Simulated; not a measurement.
# OsC2: one candidate structure

Where does OsC2 go from the start given, 2H molybdenite type (P6_3/mmc, No. 194)?

Computed with an electronic-structure code (DFT PBE, scalar-relativistic, plane waves, PAW, unless a step's input says otherwise).

### 1 The structure to begin with

It takes space group P6_3/mmc (No. 194, hexagonal). The conventional cell has a = 2.513 Å, b = 2.513 Å, c = 9.774 Å, α = 90.00°, β = 90.00°, γ = 120.00°. Around Os (site symmetry -6m2) lie 6 C at 1.88 Å. Around C (site symmetry 3m) lie 3 Os at 1.88 Å.

Structure file:

```cif
data_structure
_symmetry_space_group_name_H-M 'P6_3/mmc'
_symmetry_Int_Tables_number 194
_cell_length_a 2.5129
_cell_length_b 2.5129
_cell_length_c 9.7743
_cell_angle_alpha 90.000
_cell_angle_beta 90.000
_cell_angle_gamma 120.000
_cell_volume 53.45
loop_
_atom_site_label
_atom_site_type_symbol
_atom_site_symmetry_multiplicity
_atom_site_Wyckoff_symbol
_atom_site_fract_x
_atom_site_fract_y
_atom_site_fract_z
_atom_site_occupancy
Os1 Os 2 c 0.33333 0.66667 0.25000 1
C1 C 4 f 0.33333 0.66667 0.62750 1
```

This is candidate A: 2H molybdenite type (P6_3/mmc, No. 194).

### 2 Quick check of gap, pressure and forces (candidate A)

File input.yaml:

```yaml
crystal:
  lattice:
    - [2.5129339397, 0.0, 0.0]
    - [-1.2564669698, 2.1762646298, 0.0]
    - [0.0, 0.0, 9.7742825479]
  atoms:
    - { symbol: Os, position: [0.3333333333, 0.6666666667, 0.25] }
    - { symbol: Os, position: [0.6666666667, 0.3333333333, 0.75] }
    - { symbol: C, position: [0.3333333333, 0.6666666667, 0.6275] }
    - { symbol: C, position: [0.6666666667, 0.3333333333, 0.1275] }
    - { symbol: C, position: [0.3333333333, 0.6666666667, 0.8725] }
    - { symbol: C, position: [0.6666666667, 0.3333333333, 0.3725] }
basis:
  ecutwfc: 420
kpoints:
  mp_grid: { grid: [12, 12, 2] }
hamiltonian:
  xc: pbe
scf:
  occupations: { method: gaussian, width: 0.1 }
  lower_state_search: "off"
output:
  forces: true
  stress: true
  eigenvalues: true
```

Run with:

```console
$ dft run input.yaml --threads 1 --pin off --max-ram 2560MiB --backend cpu --events-out ev --progress --plain --runs-dir out
```

The program printed, cut to the lines that bear on the results:

```text
[...]
SCF converged after 7 iterations
Free energy (F): -23752.633374 eV
[...]
E sigma→0 (E₀):  -23752.621059 eV
Entropy (-TS):   -0.024630 eV (-4.105 meV/atom)
Fermi energy:    18.439208 eV
[...]
--- Forces (eV/Å), atoms counted from 1 ---
  atom   1  Os    -0.00000000    -0.00000000    -0.00000000
  atom   2  Os     0.00000000     0.00000000     0.00000000
  atom   3  C      0.00000000     0.00000000    -6.99116909
  atom   4  C     -0.00000000     0.00000000    -6.99116909
  atom   5  C      0.00000000     0.00000000     6.99116909
  atom   6  C     -0.00000000     0.00000000     6.99116909
[...]
--- Stress (GPa, compression-positive) ---
      184.476630      -0.000000      -0.000000
       -0.000000     184.476630       0.000000
       -0.000000       0.000000      98.452921
  P = ⅓ Tr σ = 155.8021 GPa (1558.021 kbar)
--- Band table (eV; the first three rows and the last of 38) ---
[...]
```

It took 2.9 s on 1 thread of Arm Neoverse V2, shared host; peak memory 0.33 GiB.

Read-out: pressure 155.8 GPa, largest force 6.99 eV/Å, gap on this mesh none (metal). Stress or forces are large, so a loose relaxation on a coarse mesh comes first.

[end of part 1 of 4]
